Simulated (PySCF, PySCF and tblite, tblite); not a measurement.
# C10H12: a path driven as a shift of bonds, and NMR exchange, part 2 of 3

PySCF and tblite. Atoms count from 0. Earlier steps stand in the parts before.

## (9) Shieldings, saddle of leg 1: PBE0/pcSseg-1

The job: settings as JSON, then the geometry in Å.

```
{"job": {"kind": "nmr", "xc": "PBE0", "basis": "pcSseg-1", "pop": false}, "charge": 0, "multiplicity": 1}
C     -2.882832    -0.250117     0.059874
C     -1.735395     0.424760     0.058110
C     -1.673798     1.869972     0.457822
C     -0.477553    -0.198851    -0.339940
C     -0.148701    -1.489733    -0.279411
C      1.260096    -1.750820    -0.678302
C      2.224832    -1.430960     0.308660
C      2.309930    -0.148344     0.819013
C      1.661093     0.894909     0.178145
C      0.683133     0.632391    -0.805704
H     -2.939201    -1.278648    -0.249490
H     -3.807443     0.211448     0.362174
H     -1.436192     2.494866    -0.402659
H     -0.896527     2.022127     1.205373
H     -2.627204     2.195628     0.866062
H     -0.763667    -2.290980     0.093396
H      1.430849    -2.668577    -1.236933
H      3.017546    -2.130431     0.537724
H      3.053553     0.073759     1.571025
H      2.051353     1.896443     0.304862
H      1.258874    -0.529959    -1.352455
H      0.437253     1.451120    -1.477345
```

Output:

```text
coarse grid: 18304 points
cycle   1  E = -387.5229103581  dE =  1.656e+00  |g| = 4.468e-01  |ddm| = 4.439e+00
cycle   2  E = -387.5265725274  dE = -3.662e-03  |g| = 4.485e-01  |ddm| = 1.024e+00
cycle   3  E = -387.5798868701  dE = -5.331e-02  |g| = 3.651e-02  |ddm| = 5.330e-01
cycle   4  E = -387.5800454742  dE = -1.586e-04  |g| = 2.479e-02  |ddm| = 7.433e-02
cycle   5  E = -387.5801832310  dE = -1.378e-04  |g| = 1.010e-02  |ddm| = 3.459e-02
cycle   6  E = -387.5802097892  dE = -2.656e-05  |g| = 2.279e-03  |ddm| = 1.364e-02
cycle   7  E = -387.5802110730  dE = -1.284e-06  |g| = 5.450e-04  |ddm| = 2.696e-03
final grid: 176544 points
cycle   8  E = -387.6413625446  dE = -5.990e-05  |g| = 8.911e-03  |ddm| = 5.445e-02
cycle   9  E = -387.6413559378  dE =  6.607e-06  |g| = 1.030e-02  |ddm| = 2.110e-02
cycle  10  E = -387.6413828603  dE = -2.692e-05  |g| = 2.362e-03  |ddm| = 1.250e-02
cycle  11  E = -387.6413842648  dE = -1.405e-06  |g| = 4.638e-04  |ddm| = 2.677e-03
cycle  12  E = -387.6413843118  dE = -4.700e-08  |g| = 1.887e-04  |ddm| = 6.920e-04
cycle  13  E = -387.6413843209  dE = -9.131e-09  |g| = 5.806e-05  |ddm| = 2.398e-04
cycle  14  E = -387.6413843218  dE = -8.575e-10  |g| = 1.068e-05  |ddm| = 7.031e-05
converged SCF energy = -387.6413843218

GIAO shielding tensors (ppm)
atom      isotropic    diamagn.    paramagn.     s11        s22        s33       span
  0 C       69.851     251.995    -182.144    -33.333     92.325    150.562    183.894
  1 C       40.233     257.548    -217.315    -79.079     41.392    158.384    237.463
  2 C      158.527     246.817     -88.290    139.117    156.635    179.829     40.712
  3 C       36.256     259.284    -223.028    -49.507     41.968    116.308    165.815
  4 C       57.879     254.398    -196.519    -14.925     67.777    120.785    135.711
  5 C       79.028     258.138    -179.110     21.738     58.787    156.559    134.820
  6 C       36.973     253.508    -216.535    -62.420      7.098    166.242    228.662
  7 C       47.643     251.565    -203.922    -68.116     44.589    166.457    234.573
  8 C       38.181     253.445    -215.264    -59.343      7.096    166.790    226.133
  9 C       75.727     251.476    -175.750     15.721     52.759    158.700    142.979
 10 H       26.215      32.938      -6.723     23.179     24.354     31.114      7.935
 11 H       26.584      29.643      -3.059     23.969     24.828     30.955      6.986
 12 H       29.444      29.376       0.068     25.909     28.647     33.777      7.867
 13 H       29.977      30.206      -0.229     24.646     31.288     33.995      9.349
 14 H       29.903      28.675       1.228     25.410     28.519     35.780     10.370
 15 H       26.426      35.613      -9.187     22.301     27.903     29.072      6.771
 16 H       25.521      32.033      -6.512     21.998     25.173     29.392      7.394
 17 H       24.137      29.299      -5.162     20.583     24.420     27.409      6.826
 18 H       24.192      29.075      -4.884     20.913     24.905     26.757      5.844
 19 H       24.199      30.650      -6.451     20.727     24.030     27.839      7.112
 20 H       26.527      25.221       1.306     14.805     27.297     37.478     22.673
 21 H       25.256      32.742      -7.486     24.173     24.370     27.224      3.052
```

Wall time 44 s (1 thread of Arm Neoverse V2, shared host); peak memory 1.1 GiB.

In short: HOMO -6.19 eV, LUMO -0.96 eV; dipole 0.83 D.

The fields below are evaluated on a grid from the run's orbitals.

Frontier orbitals at PBE0/pcSseg-1, with the share of their density that lies nearest to each atom:

| orbital | energy (eV) | lies on |
| --- | --- | --- |
| HOMO | -6.19 | C0, C4 about 23 % each; C3 17 %; C1 11 % |
| LUMO | -0.96 | C6, C8 about 18 % each; C5, C9 about 11 % each; H20 7 % |

ELF in a plane through or near 8 of the atoms.

Ten even steps from ' ' (0.00) to '@' (1.00):
```
                                                        
                                                        
                                                        
                  ..##@@%%::                            
                  ==@@@@@@**                            
                  --@@@@@@++      ::::::..              
            ..::::--**####==..  ::++**++------..        
          ..::++**%%**++++##::  ..**..--##@@@@**        
          ..::********++**++--    **--::##@@%%++        
        ..::==**##++..  ::++**++****%%**....            
        ==****++--**::  ::++..++@@**::++..              
        **%%**++%%%%++++++%%**==##++%%##++%%@@%%..      
        ..::....++====%%++::**--  --======@@@@@@::      
              ::****==++**####::  %%@@@@**++##++        
              ==##**..::%%@@%%::  @@@@@@##....          
              ..--..    **%%##..  @@@@@@**              
                          ::..    ::++==..              
                                                        
                                                        
                                                        
```
The map spans 12.4 Å across and 10.3 Å up, centred on the molecule. Atoms in the plane (x, y in Å): C0 (2.6, -1.3), C1 (1.8, -0.3), C2 (2.3, 1.1), C3 (0.4, -0.4), C4 (-0.5, -1.5), C8 (-1.2, 1.5), H10 (2.2, -2.3), H19 (-1.1, 2.6).

On the surface of density 0.002 e/bohr³ the electrostatic potential runs from -0.87 V near C0 to 0.81 V near H19.

## (10) Shieldings, end: PBE0/pcSseg-1

The job: settings as JSON, then the geometry in Å.

```
{"job": {"kind": "nmr", "xc": "PBE0", "basis": "pcSseg-1", "pop": false}, "charge": 0, "multiplicity": 1}
C     -2.827093    -0.203274    -0.350659
C     -1.747537     0.466562     0.035326
C     -1.841513     1.736144     0.829370
C     -0.386447    -0.007590    -0.290452
C     -0.083679    -1.315755    -0.194863
C      1.241303    -1.851665    -0.630318
C      2.185150    -1.358097     0.420384
C      2.508445    -0.062462     0.495654
C      1.894212     0.966823    -0.296817
C      0.595102     0.988451    -0.658809
H     -2.759317    -1.098569    -0.944204
H     -3.819828     0.130052    -0.097780
H     -1.540753     2.590783     0.224338
H     -1.176955     1.691107     1.691153
H     -2.859877     1.900256     1.172707
H     -0.802305    -2.008406     0.219260
H      1.235656    -2.938273    -0.689888
H      2.600247    -2.075371     1.113979
H      3.267612     0.261837     1.196052
H      2.503612     1.836859    -0.509329
H      1.515188    -1.430992    -1.602661
H      0.216278     1.870211    -1.160130
```

Output:

```text
coarse grid: 18304 points
cycle   1  E = -387.5769404165  dE =  1.546e+00  |g| = 4.523e-01  |ddm| = 4.425e+00
cycle   2  E = -387.5814360154  dE = -4.496e-03  |g| = 4.496e-01  |ddm| = 9.897e-01
cycle   3  E = -387.6351159160  dE = -5.368e-02  |g| = 4.016e-02  |ddm| = 5.213e-01
cycle   4  E = -387.6351903743  dE = -7.446e-05  |g| = 3.496e-02  |ddm| = 7.801e-02
cycle   5  E = -387.6354917427  dE = -3.014e-04  |g| = 1.025e-02  |ddm| = 4.097e-02
cycle   6  E = -387.6355180413  dE = -2.630e-05  |g| = 2.525e-03  |ddm| = 1.282e-02
cycle   7  E = -387.6355195887  dE = -1.547e-06  |g| = 5.423e-04  |ddm| = 2.731e-03
final grid: 176544 points
cycle   8  E = -387.6978461835  dE = -7.522e-05  |g| = 9.446e-03  |ddm| = 5.812e-02
cycle   9  E = -387.6978416985  dE =  4.485e-06  |g| = 1.036e-02  |ddm| = 2.187e-02
cycle  10  E = -387.6978697749  dE = -2.808e-05  |g| = 1.926e-03  |ddm| = 1.276e-02
cycle  11  E = -387.6978706674  dE = -8.925e-07  |g| = 4.771e-04  |ddm| = 2.174e-03
cycle  12  E = -387.6978707200  dE = -5.252e-08  |g| = 1.321e-04  |ddm| = 5.764e-04
cycle  13  E = -387.6978707235  dE = -3.523e-09  |g| = 6.740e-05  |ddm| = 2.013e-04
cycle  14  E = -387.6978707247  dE = -1.190e-09  |g| = 1.360e-05  |ddm| = 7.335e-05
cycle  15  E = -387.6978707247  dE = -4.957e-11  |g| = 3.609e-06  |ddm| = 1.827e-05
converged SCF energy = -387.6978707247

GIAO shielding tensors (ppm)
atom      isotropic    diamagn.    paramagn.     s11        s22        s33       span
  0 C       68.088     252.615    -184.527    -25.112     84.449    144.928    170.040
  1 C       31.582     259.620    -228.038    -88.845     26.707    156.883    245.728
  2 C      159.967     246.499     -86.532    143.274    153.806    182.823     39.549
  3 C       40.237     260.967    -220.730    -57.218     28.625    149.305    206.523
  4 C       67.919     254.952    -187.033      6.429     55.520    141.808    135.379
  5 C      154.726     251.038     -96.312    133.195    162.655    168.328     35.133
  6 C       60.719     257.496    -196.777    -18.049     38.085    162.121    180.170
  7 C       55.941     254.337    -198.395    -51.765     60.127    159.461    211.226
  8 C       48.887     254.961    -206.074    -65.287     46.940    165.007    230.294
  9 C       49.317     254.212    -204.895    -60.254     44.847    163.356    223.610
 10 H       26.318      33.118      -6.800     23.057     24.789     31.108      8.051
 11 H       26.589      30.216      -3.626     24.609     24.719     30.440      5.831
 12 H       29.536      29.441       0.095     25.228     29.064     34.317      9.089
 13 H       30.093      30.276      -0.184     25.876     30.258     34.144      8.268
 14 H       29.802      28.929       0.873     25.401     28.531     35.474     10.073
 15 H       26.124      35.801      -9.678     20.466     28.694     29.211      8.744
 16 H       28.758      31.112      -2.354     23.241     27.263     35.769     12.528
 17 H       26.051      30.753      -4.702     21.582     26.797     29.772      8.190
 18 H       25.205      29.583      -4.378     22.389     25.583     27.643      5.253
 19 H       24.598      30.368      -5.770     21.832     24.706     27.256      5.424
 20 H       30.552      31.136      -0.584     26.187     26.494     38.974     12.787
 21 H       24.595      33.302      -8.707     21.690     23.896     28.199      6.510
```

It took 38 s on 1 thread of Arm Neoverse V2, shared host; peak memory 1.1 GiB.

In short: HOMO -6.41 eV, LUMO -0.82 eV; dipole 0.45 D.

## (11) Kinetics and line shapes

The job: settings as JSON, then the geometry in Å.

```
{"job": {"smiles": "C=C(C)C1=CC=CC=CC1", "charge": 0, "mult": 1, "motion": "shift", "what": "shift on cycloheptatriene", "atoms": [20, 9, 5], "drives": [{"terms": [["d", [20, 9], 1], ["d", [20, 5], -1]], "neg": true, "n": 14}], "study": "path", "level": {"kind": "nmr", "xc": "PBE0", "basis": "pcSseg-1"}, "fields": [60, 500, 800], "first": 3, "seed": 434, "kind": "path"}, "charge": 0, "multiplicity": 1}
C     -2.832493    -0.238466    -0.186870
C     -1.689974     0.419007    -0.007977
C     -1.678473     1.823290     0.527348
C     -0.387898    -0.176211    -0.323373
C     -0.116829    -1.476293    -0.084678
C      1.173603    -2.087560    -0.181469
C      2.348321    -1.485508     0.116292
C      2.478177    -0.129298     0.564641
C      1.685984     0.874450     0.167952
C      0.692614     0.679647    -0.928662
H     -2.863754    -1.229296    -0.604934
H     -3.782245     0.205832     0.058654
H     -1.481459     2.539921    -0.269725
H     -0.903977     1.936692     1.283820
H     -2.641678     2.067315     0.968098
H     -0.917133    -2.122382     0.252253
H      1.179905    -3.155363    -0.364803
H      3.243395    -2.093775     0.154995
H      3.263751     0.063015     1.284469
H      1.757673     1.850450     0.627325
H      1.156035     0.128994    -1.752717
H      0.306043     1.624926    -1.301488
```

Output:

```text
stationary points (kcal/mol above the start)
  n  kind          group   xTB      DFT    lowest mode
  0  minimum      C1       0.00     0.00      44.8
  1  saddle       C1      30.25    36.97   -1428.9
  2  minimum      C1       1.61     1.58      42.7

GFN2-xTB energies: T/K, barrier G, reaction G (kcal/mol), k forward, k back (1/s)
 150.00    27.25     1.43   6.14e-28   7.33e-26
 200.00    27.32     1.40   5.85e-18   1.99e-16
 250.00    27.40     1.38   5.75e-12   9.16e-11
 298.15    27.50     1.35   4.32e-08   4.19e-07
 350.00    27.61     1.31   4.17e-05   0.000276
 400.00    27.73     1.28    0.00587     0.0294
 500.00    27.98     1.21       6.11       20.7

PBE0/pcSseg-1 + D3(BJ) energies: T/K, barrier G, reaction G (kcal/mol), k forward, k back (1/s)
 150.00    33.97     1.39      1e-37   1.07e-35
 200.00    34.04     1.37   2.67e-25   8.39e-24
 250.00    34.12     1.34   7.71e-18   1.15e-16
 298.15    34.22     1.31   5.14e-13   4.73e-12
 350.00    34.33     1.28   2.66e-09   1.68e-08
 400.00    34.45     1.25   1.25e-06   6.04e-06
 500.00    34.70     1.18    0.00707     0.0232
```

Barriers by level (kcal/mol; entropies in cal/(mol K)). Zero-point and thermal terms come from xTB in every row. ΔG‡ leaves symmetry out; the rate counts one path; effective ΔG‡, where given, is the barrier that would give that rate by Eyring's equation alone:

| level | ΔE‡ | with zero-point | ΔH‡ | ΔS‡ | ΔG‡ (298 K) | ΔE of reaction | k at 298 K (1/s) | effective ΔG‡ |
| --- | --- | --- | --- | --- | --- | --- | --- | --- |
| GFN2-xTB | 30.25 | 27.18 | 26.81 | -2.3 | 27.50 | 1.61 | 4.3e-08 | 27.50 |
| PBE0/pcSseg-1 + D3(BJ) | 36.97 | 33.89 | 33.53 | -2.3 | 34.22 | 1.58 | 5.1e-13 | 34.22 |

Sites that the driver pairs across this motion, and where their lines would merge (no couplings; faster rotations or exchange between molecules can average them sooner):

| nucleus | sites: shielding (ppm) | proton frequency (MHz) | spread (Hz) | coalescence (K) | lines at 298 K |
| --- | --- | --- | --- | --- | --- |
| ¹³C | C5: 50.3; C5 (end): 154.7 | 800 | 21012 | above 800 | – |
| ¹³C | C9: 153.0; C9 (end): 49.3 | 800 | 20867 | above 800 | – |
| ¹H | H16: 24.69; H16 (end): 28.76 | 800 | 3258 | above 800 | – |
| ¹H | H21: 28.56; H21 (end): 24.59 | 800 | 3172 | above 800 | – |
| ¹³C | C8: 63.2; C8 (end): 48.9 | 800 | 2873 | 798 | – |
| ¹³C | C6: 50.9; C6 (end): 60.7 | 800 | 1978 | 784 | – |
| ¹³C | C4: 59.4; C4 (end): 67.9 | 800 | 1722 | 779 | – |
| ¹H | H19: 26.23; H19 (end): 24.60 | 800 | 1308 | 769 | – |

Rows that set an atom against itself at the end compare its shielding in the two forms.

## (12) Shieldings, start: OPBE/pcSseg-1

The job: settings as JSON, then the geometry in Å.

```
{"job": {"kind": "nmr", "xc": "OPBE", "basis": "pcSseg-1", "pop": false}, "charge": 0, "multiplicity": 1}
C     -2.832493    -0.238466    -0.186870
C     -1.689974     0.419007    -0.007977
C     -1.678473     1.823290     0.527348
C     -0.387898    -0.176211    -0.323373
C     -0.116829    -1.476293    -0.084678
C      1.173603    -2.087560    -0.181469
C      2.348321    -1.485508     0.116292
C      2.478177    -0.129298     0.564641
C      1.685984     0.874450     0.167952
C      0.692614     0.679647    -0.928662
H     -2.863754    -1.229296    -0.604934
H     -3.782245     0.205832     0.058654
H     -1.481459     2.539921    -0.269725
H     -0.903977     1.936692     1.283820
H     -2.641678     2.067315     0.968098
H     -0.917133    -2.122382     0.252253
H      1.179905    -3.155363    -0.364803
H      3.243395    -2.093775     0.154995
H      3.263751     0.063015     1.284469
H      1.757673     1.850450     0.627325
H      1.156035     0.128994    -1.752717
H      0.306043     1.624926    -1.301488
```

Output:

```text
coarse grid: 18304 points
cycle   1  E = -387.8673870315  dE =  1.156e+00  |g| = 6.157e-01  |ddm| = 4.529e+00
cycle   2  E = -387.7880927258  dE =  7.929e-02  |g| = 8.269e-01  |ddm| = 1.665e+00
cycle   3  E = -387.9766153560  dE = -1.885e-01  |g| = 9.116e-02  |ddm| = 1.047e+00
cycle   4  E = -387.9768676820  dE = -2.523e-04  |g| = 8.217e-02  |ddm| = 1.715e-01
cycle   5  E = -387.9787822599  dE = -1.915e-03  |g| = 1.533e-02  |ddm| = 9.781e-02
cycle   6  E = -387.9788345964  dE = -5.234e-05  |g| = 6.170e-03  |ddm| = 2.301e-02
cycle   7  E = -387.9788437275  dE = -9.131e-06  |g| = 1.771e-03  |ddm| = 7.509e-03
final grid: 176544 points
cycle   8  E = -388.0009479705  dE = -3.135e-04  |g| = 1.169e-02  |ddm| = 1.065e-01
cycle   9  E = -388.0009036756  dE =  4.429e-05  |g| = 1.736e-02  |ddm| = 3.360e-02
cycle  10  E = -388.0009804440  dE = -7.677e-05  |g| = 4.743e-03  |ddm| = 2.015e-02
cycle  11  E = -388.0009867726  dE = -6.329e-06  |g| = 1.245e-03  |ddm| = 5.889e-03
cycle  12  E = -388.0009870871  dE = -3.145e-07  |g| = 6.912e-04  |ddm| = 1.758e-03
cycle  13  E = -388.0009872049  dE = -1.178e-07  |g| = 2.171e-04  |ddm| = 9.127e-04
cycle  14  E = -388.0009872159  dE = -1.100e-08  |g| = 7.093e-05  |ddm| = 2.783e-04
cycle  15  E = -388.0009872172  dE = -1.320e-09  |g| = 1.753e-05  |ddm| = 8.655e-05
cycle  16  E = -388.0009872173  dE = -7.515e-11  |g| = 7.522e-06  |ddm| = 2.480e-05
converged SCF energy = -388.0009872173

GIAO shielding tensors (ppm)
atom      isotropic    diamagn.    paramagn.     s11        s22        s33       span
  0 C       75.173     251.300    -176.128    -16.794     90.561    151.751    168.544
  1 C       42.041     258.881    -216.840    -64.198     40.459    149.862    214.059
  2 C      160.877     248.321     -87.444    140.928    155.946    185.756     44.828
  3 C       54.236     260.591    -206.355    -43.192     44.196    161.705    204.897
  4 C       66.661     253.650    -186.990    -19.312     62.690    156.604    175.916
  5 C       59.032     253.913    -194.881    -42.700     54.999    164.796    207.496
  6 C       59.359     253.214    -193.855    -42.477     55.219    165.335    207.811
  7 C       62.180     252.713    -190.533    -38.745     66.189    159.096    197.840
  8 C       71.529     256.876    -185.347      2.594     43.317    168.677    166.083
  9 C      153.380     247.001     -93.621    130.382    161.886    167.872     37.490
 10 H       25.950      33.140      -7.190     22.517     24.831     30.503      7.986
 11 H       26.408      30.165      -3.757     23.827     24.869     30.528      6.702
 12 H       29.129      29.797      -0.668     25.335     28.378     33.674      8.339
 13 H       30.032      31.228      -1.196     25.273     30.895     33.929      8.655
 14 H       29.650      29.302       0.348     25.356     28.479     35.115      9.758
 15 H       24.776      35.214     -10.438     21.223     24.680     28.424      7.201
 16 H       24.630      30.312      -5.682     21.518     25.548     26.823      5.305
 17 H       24.650      29.235      -4.585     21.629     25.418     26.903      5.274
 18 H       24.979      30.141      -5.162     22.082     25.012     27.843      5.761
 19 H       26.255      32.257      -6.002     20.834     28.093     29.838      9.004
 20 H       30.385      31.293      -0.909     26.068     26.386     38.701     12.633
 21 H       28.389      32.739      -4.350     24.237     27.600     33.331      9.094
```

Wall time 58 s (1 thread of Arm Neoverse V2, shared host); peak memory 0.81 GiB.

Key values: HOMO -5.16 eV, LUMO -1.82 eV; dipole 0.62 D.

## (13) Single-point energy, saddle of leg 1: OPBE/pcSseg-1

The job: settings as JSON, then the geometry in Å.

```
{"job": {"kind": "sp", "xc": "OPBE", "basis": "pcSseg-1", "pop": false}, "charge": 0, "multiplicity": 1}
C     -2.882832    -0.250117     0.059874
C     -1.735395     0.424760     0.058110
C     -1.673798     1.869972     0.457822
C     -0.477553    -0.198851    -0.339940
C     -0.148701    -1.489733    -0.279411
C      1.260096    -1.750820    -0.678302
C      2.224832    -1.430960     0.308660
C      2.309930    -0.148344     0.819013
C      1.661093     0.894909     0.178145
C      0.683133     0.632391    -0.805704
H     -2.939201    -1.278648    -0.249490
H     -3.807443     0.211448     0.362174
H     -1.436192     2.494866    -0.402659
H     -0.896527     2.022127     1.205373
H     -2.627204     2.195628     0.866062
H     -0.763667    -2.290980     0.093396
H      1.430849    -2.668577    -1.236933
H      3.017546    -2.130431     0.537724
H      3.053553     0.073759     1.571025
H      2.051353     1.896443     0.304862
H      1.258874    -0.529959    -1.352455
H      0.437253     1.451120    -1.477345
```

Output:

```text
coarse grid: 18304 points
cycle   1  E = -387.8240244589  dE =  1.239e+00  |g| = 6.026e-01  |ddm| = 4.516e+00
cycle   2  E = -387.7449213728  dE =  7.910e-02  |g| = 8.151e-01  |ddm| = 1.718e+00
cycle   3  E = -387.9296854397  dE = -1.848e-01  |g| = 7.998e-02  |ddm| = 1.119e+00
cycle   4  E = -387.9299100373  dE = -2.246e-04  |g| = 7.132e-02  |ddm| = 1.670e-01
cycle   5  E = -387.9311995350  dE = -1.289e-03  |g| = 2.151e-02  |ddm| = 8.861e-02
cycle   6  E = -387.9313147790  dE = -1.152e-04  |g| = 7.763e-03  |ddm| = 3.161e-02
cycle   7  E = -387.9313304886  dE = -1.571e-05  |g| = 1.713e-03  |ddm| = 8.682e-03
cycle   8  E = -387.9313310432  dE = -5.547e-07  |g| = 9.753e-04  |ddm| = 2.601e-03
final grid: 176544 points
cycle   9  E = -387.9516979655  dE = -2.385e-04  |g| = 1.157e-02  |ddm| = 9.866e-02
cycle  10  E = -387.9516285863  dE =  6.938e-05  |g| = 1.963e-02  |ddm| = 3.795e-02
cycle  11  E = -387.9517310724  dE = -1.025e-04  |g| = 4.831e-03  |ddm| = 2.411e-02
cycle  12  E = -387.9517374852  dE = -6.413e-06  |g| = 6.843e-04  |ddm| = 5.060e-03
cycle  13  E = -387.9517375494  dE = -6.420e-08  |g| = 4.622e-04  |ddm| = 1.147e-03
cycle  14  E = -387.9517375979  dE = -4.851e-08  |g| = 2.189e-04  |ddm| = 7.081e-04
cycle  15  E = -387.9517376109  dE = -1.304e-08  |g| = 6.277e-05  |ddm| = 2.860e-04
cycle  16  E = -387.9517376119  dE = -9.661e-10  |g| = 2.026e-05  |ddm| = 7.952e-05
converged SCF energy = -387.9517376119
```

It took 41 s on 1 thread of Arm Neoverse V2, shared host; peak memory 0.54 GiB.

This run: HOMO -5.15 eV, LUMO -1.75 eV; dipole 0.82 D.

[end of part 2 of 3]
